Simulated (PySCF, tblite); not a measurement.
# C15H36Ge15: electronic excitations, NMR shifts

Wanted: electronic excitations, NMR shifts for C15H36Ge15.

Computed with tblite 0.8.0 and PySCF 2.14.0 and routines of our own; the level stands in each step. Atoms count from 0.

## (1) The starting structure

66 atoms, charge 0, multiplicity 1; geometry from: force field, distance geometry or constructed start.

## (2) Geometry optimisation with GFN2-xTB

What the job is given:

```
{"job": {"kind": "relax", "xc": "GFN2-xTB", "basis": "xTB"}, "charge": 0, "multiplicity": 1}
C      0.004900    -0.172900    -1.687300
C      1.626700    -2.991500    -1.692600
C     -3.254600    -0.173400    -1.684700
C     -1.630600    -2.989700    -1.691900
C      1.628900     0.768700     0.979300
Ge     1.626600     0.769400    -1.022900
C     -1.629800     0.771600     0.972600
Ge    -1.626500     0.772600    -1.018800
Ge     0.002700    -0.173200     1.640900
C     -0.002800    -2.053900     0.977500
Ge    -0.002100    -2.054300    -1.022400
Ge     1.627400    -2.996100     1.641300
C     -4.893000     0.770600     0.980900
Ge    -4.887400     0.769300    -1.023000
Ge    -3.262000    -0.166000     1.641500
C     -3.261700    -2.052500     0.982200
Ge    -3.259400    -2.051200    -1.019400
Ge    -1.631000    -2.997500     1.640300
C      1.629300     2.653700    -1.683200
C     -1.627100     2.652800    -1.683000
C     -0.002300     3.596800     0.977400
Ge    -0.000900     3.594500    -1.020500
Ge     1.633300     2.656500     1.647900
Ge    -1.634100     2.647600     1.639800
C      3.260300    -0.168500    -1.684800
C      4.883500     0.769000     0.978400
Ge     4.890300     0.772200    -1.021000
Ge     3.259200    -0.170500     1.642500
C      3.260400    -2.052700     0.973900
Ge     3.260900    -2.052700    -1.016900
H      0.003600    -0.170500    -2.776800
H      1.628000    -2.992800    -2.775500
H      1.628900    -4.021700    -1.324300
H     -3.257700    -0.172400    -2.772000
H     -1.628700    -2.992300    -2.779000
H     -1.629400    -4.019600    -1.325300
H     -0.000800    -0.171000     3.167200
H      1.630800    -2.991600     3.168700
H      1.631000    -4.440500     1.131200
H     -5.784400     0.259500     1.340400
H     -4.889700     1.795300     1.343000
H     -6.133000     0.043100    -1.526600
H     -4.884700     2.213400    -1.533900
H     -3.257200    -0.171600     3.169500
H     -4.153400    -2.565200     1.341600
H     -4.510900    -2.772800    -1.533700
H     -1.627500    -2.994000     3.170700
H     -1.630200    -4.434000     1.133600
H      1.631500     2.652300    -2.775500
H      2.521800     3.166500    -1.320400
H     -1.630800     2.644600    -2.772600
H     -2.513300     3.167100    -1.322700
H     -0.000400     4.620200     1.339300
H     -0.003400     5.033900    -1.533300
H      1.630600     2.651000     3.172800
H      2.878600     3.376200     1.131900
H     -2.872500     3.367500     1.129400
H     -1.627200     2.659500     3.170600
H      3.259900    -0.171800    -2.771700
H      5.778700     0.258100     1.338200
H      4.885800     1.798500     1.340700
H      6.142800     0.048400    -1.532200
H      4.891300     2.213100    -1.529500
H      3.259600    -0.167600     3.172400
H      4.155400    -2.563600     1.341200
H      4.504100    -2.772600    -1.529000
```

Command:

```
OMP_NUM_THREADS=4 python large_run.py task.json out
```

This one command runs all jobs of the session in turn.

The program printed:

```text
step      E/eV     max force
  0   -2156.46774    0.619
  1   -2156.53048    0.420
  2   -2156.60549    0.350
  3   -2156.63062    0.279
  4   -2156.66986    0.194
  5   -2156.68498    0.153
  6   -2156.69581    0.117
  7   -2156.70296    0.135
  8   -2156.71027    0.114
  9   -2156.71528    0.091
 10   -2156.71936    0.081
 11   -2156.72362    0.111
 12   -2156.72898    0.127
 13   -2156.73478    0.127
 14   -2156.73957    0.125
 15   -2156.74267    0.087
 16   -2156.74495    0.078
 17   -2156.74731    0.083
 18   -2156.74991    0.115
 19   -2156.75247    0.110
 20   -2156.75475    0.063
 21   -2156.75686    0.071
 22   -2156.75894    0.070
 23   -2156.76066    0.074
 24   -2156.76171    0.044
 25   -2156.76237    0.045
 26   -2156.76305    0.041
 27   -2156.76400    0.070
 28   -2156.76512    0.074
 29   -2156.76604    0.044
 30   -2156.76662    0.046
 31   -2156.76703    0.045
 32   -2156.76743    0.041
 33   -2156.76782    0.034
 34   -2156.76815    0.027
 35   -2156.76842    0.023
 36   -2156.76866    0.028
 37   -2156.76885    0.026
 38   -2156.76896    0.013
```

Hardware: 4 threads of Arm Neoverse N1, shared host.

Along the way:

| step | energy from step 0 (eV) | largest force (eV/Å) |
| --- | --- | --- |
| 0 | 0.0000 | 0.6185 |
| 1 | -0.0627 | 0.4202 |
| 2 | -0.1377 | 0.3499 |
| 3 | -0.1629 | 0.2782 |
| 4 | -0.2021 | 0.1943 |
| 5 | -0.2172 | 0.1534 |
| 6 | -0.2281 | 0.1170 |
| 7 | -0.2352 | 0.1354 |
| 8 | -0.2425 | 0.1138 |
| 10 | -0.2516 | 0.0810 |
| 12 | -0.2612 | 0.1268 |
| 15 | -0.2749 | 0.0864 |
| 17 | -0.2796 | 0.0825 |
| 19 | -0.2847 | 0.1103 |
| 22 | -0.2912 | 0.0701 |
| 24 | -0.2940 | 0.0436 |
| 26 | -0.2953 | 0.0416 |
| 29 | -0.2983 | 0.0443 |
| 31 | -0.2993 | 0.0459 |
| 34 | -0.3004 | 0.0275 |
| 35 | -0.3007 | 0.0234 |
| 36 | -0.3009 | 0.0287 |
| 37 | -0.3011 | 0.0257 |
| 38 | -0.3012 | 0.0133 |

Close pairs (by a distance rule), those that changed most:

| bond | before (Å) | after (Å) | change (Å) |
| --- | --- | --- | --- |
| C4–Ge22 | 2.003 | 1.961 | -0.042 |
| C9–Ge11 | 1.996 | 1.957 | -0.040 |
| C9–Ge17 | 1.995 | 1.957 | -0.039 |
| Ge11–C28 | 2.001 | 1.963 | -0.038 |
| C20–Ge22 | 2.002 | 1.965 | -0.038 |
| C20–Ge23 | 2.001 | 1.965 | -0.036 |
| C2–Ge13 | 1.998 | 1.964 | -0.035 |
| C15–Ge17 | 1.996 | 1.963 | -0.034 |

The final coordinates are the input of the step that follows.

## (3) Electronic excitations: TDDFT PBE/def2-SVP

What the job is given:

```
{"job": {"kind": "uv", "basis": "def2-SVP", "grid": 1, "kgrid": 0, "vcut": null, "nstates": 6, "ntriplets": 2, "tda": false, "delta": ["ip_vertical"], "pop": true, "xc": "PBE"}, "charge": 0, "multiplicity": 1}
C      0.000085    -0.170598    -1.693675
C      1.634911    -2.947674    -1.730193
C     -3.243763    -0.173138    -1.680561
C     -1.633868    -2.947788    -1.730310
C      1.616421     0.769601     0.944615
Ge     1.621947     0.774992    -1.043851
C     -1.616333     0.769411     0.944391
Ge    -1.621460     0.774909    -1.044437
Ge    -0.000170    -0.167666     1.584480
C      0.000494    -2.031865     0.935796
Ge     0.000393    -2.049623    -1.055909
Ge     1.586324    -2.916372     1.664536
C     -4.835603     0.738374     0.974098
Ge    -4.844867     0.736145    -0.998552
Ge    -3.207053    -0.163366     1.631156
C     -3.191016    -2.024981     0.971475
Ge    -3.223165    -2.029465    -1.012832
Ge    -1.585411    -2.916253     1.664475
C      1.586699     2.639289    -1.718576
C     -1.585573     2.639240    -1.719305
C      0.000321     3.533583     0.972921
Ge     0.000428     3.568594    -1.013197
Ge     1.582511     2.594313     1.661591
Ge    -1.582314     2.594503     1.660922
C      3.244306    -0.173237    -1.680144
C      4.835601     0.738406     0.974370
Ge     4.845423     0.736058    -0.998222
Ge     3.207061    -0.163248     1.631560
C      3.191561    -2.024647     0.971786
Ge     3.223895    -2.029265    -1.012460
H      0.000609    -0.166095    -2.784021
H      1.642925    -2.917534    -2.817876
H      1.633654    -3.990256    -1.419127
H     -3.248660    -0.177431    -2.770089
H     -1.642158    -2.917834    -2.818013
H     -1.633052    -3.990392    -1.419355
H     -0.000384    -0.172868     3.117339
H      1.555935    -2.843774     3.175330
H      1.568437    -4.389921     1.303111
H     -5.710465     0.209020     1.345688
H     -4.877481     1.756423     1.354666
H     -6.073034     0.025189    -1.519184
H     -4.912889     2.149719    -1.536996
H     -3.149495    -0.155182     3.159263
H     -4.075321    -2.537033     1.348368
H     -4.496001    -2.736082    -1.481520
H     -1.554982    -2.843626     3.175038
H     -1.567544    -4.389911     1.302811
H      1.552828     2.627764    -2.806602
H      2.494608     3.156698    -1.414145
H     -1.550876     2.627847    -2.807313
H     -2.493803     3.156579    -1.415774
H     -0.000058     4.553894     1.353008
H      0.000291     5.022944    -1.482239
H      1.555277     2.534983     3.174300
H      2.848005     3.344570     1.282204
H     -2.848024     3.344295     1.280257
H     -1.555719     2.535815     3.173432
H      3.248677    -0.177486    -2.769651
H      5.710420     0.209067     1.346204
H      4.876918     1.756449     1.355150
H      6.073577     0.025215    -1.518602
H      4.913535     2.149894    -1.536495
H      3.150091    -0.155494     3.159590
H      4.075670    -2.536910     1.348852
H      4.496976    -2.735817    -1.481132
```

Method: TDDFT PBE/def2-SVP, vertical, gas phase, core orbitals frozen in the response.

The program printed:

```text
start: PBE on a coarse grid of 247328 points
cycle   1  E = -31737.6803883121  dE = -4.757e+00  |g| = 2.499e+00  |ddm| = 1.005e+01
cycle   2  E = -31735.7038322540  dE =  1.977e+00  |g| = 3.877e+00  |ddm| = 6.382e+00
cycle   3  E = -31738.4682719068  dE = -2.764e+00  |g| = 7.814e-01  |ddm| = 5.014e+00
cycle   4  E = -31738.6399581225  dE = -1.717e-01  |g| = 1.724e-01  |ddm| = 1.354e+00
cycle   5  E = -31738.6447041289  dE = -4.746e-03  |g| = 1.074e-01  |ddm| = 3.736e-01
cycle   6  E = -31738.6477980623  dE = -3.094e-03  |g| = 2.672e-02  |ddm| = 1.739e-01
cycle   7  E = -31738.6479588017  dE = -1.607e-04  |g| = 8.210e-03  |ddm| = 4.626e-02
final grid: 247328 points
cycle   8  E = -31738.6478777521  dE =  8.105e-05  |g| = 1.813e-02  |ddm| = 3.701e-02
cycle   9  E = -31738.6474053846  dE =  4.724e-04  |g| = 4.447e-02  |ddm| = 9.074e-02
cycle  10  E = -31738.6479644775  dE = -5.591e-04  |g| = 3.752e-03  |ddm| = 6.709e-02
cycle  11  E = -31738.6479818435  dE = -1.737e-05  |g| = 8.279e-04  |ddm| = 5.150e-03
cycle  12  E = -31738.6479733770  dE =  8.467e-06  |g| = 1.234e-04  |ddm| = 1.306e-03
cycle  13  E = -31738.6479710270  dE =  2.350e-06  |g| = 5.282e-05  |ddm| = 2.535e-04
converged SCF energy = -31738.6479710270
Vertical ionisation energy (delta-SCF) = 7.0182 eV   <S^2> = 0.751

Static polarisability (au): isotropic 520.246, principal 441.572 519.106 600.062

Singlet excitations
state   eV       nm        f      main configurations
  1   5.0843    243.9   0.00044   H->L 1.00
  2   5.1295    241.7   0.00004   H->L+1 0.97
  3   5.1531    240.6   0.00304   H->L+2 0.97
  4   5.1764    239.5   0.00138   H->L+3 1.00
  5   5.2261    237.2   0.00119   H-1->L 0.99
  6   5.2490    236.2   0.00002   H->L+4 0.98

Triplet excitations (Tamm-Dancoff, eV): 5.0397 5.0641
```

Wall time 4 min (4 threads of Arm Neoverse N1, shared host); peak memory 3.5 GiB.

Frontier orbitals and where they lie:

| orbital | eV | atoms |
| --- | --- | --- |
| HOMO−4 | -6.38 | C25 7 %, C12 7 %, C4 6 % |
| HOMO−3 | -6.32 | C6 8 %, C4 8 %, H36 7 % |
| HOMO−2 | -5.99 | C24 7 %, C2 7 %, C18 5 % |
| HOMO−1 | -5.64 | C0 8 %, C19 7 %, C18 7 % |
| HOMO | -5.51 | C0 9 %, C3 6 %, C1 6 % |
| LUMO | -0.44 | Ge11 11 %, Ge17 11 %, Ge22 8 % |
| LUMO+1 | -0.40 | Ge8 9 %, Ge22 8 %, Ge23 8 % |
| LUMO+2 | -0.39 | Ge5 9 %, Ge7 9 %, Ge13 7 % |
| LUMO+3 | -0.36 | Ge10 9 %, Ge5 7 %, Ge7 7 % |

With each of the 6 states as a Gaussian band of 0.4 eV half-width at 1/e, the curve within the window shown has maxima at 239 nm (ε 250) L/(mol cm). Beyond the last state computed it falls off for lack of states. The curve at chosen wavelengths:

nm, ε (L/mol/cm) and a bar:
```
      223        100 ###########
      225        125 ##############
      227        150 ##################
      229        174 #####################
      231        197 ########################
      234        224 ###########################
      236        237 #############################
      238        244 ##############################
      240        245 ##############################
      242        241 #############################
      244        232 ############################
      246        219 ###########################
      248        202 ########################
      251        174 #####################
      253        154 ##################
      255        134 ################
      257        115 #############
      259         97 ###########
      261         81 #########
      263         66 #######
      265         54 #####
      268         38 ###
      270         30 ##
      272         24 #
      274         18 #
      276         14
```

Further results of this job:

| property | computed |
| --- | --- |
| dipole moment (D) | 1.94 |
| polarisability (Å³) | 77.09 |
| HOMO–LUMO gap (eV) | 5.07 |
| −ε(HOMO) (eV) | 5.51 |

(Continued in part 2 of 2.)
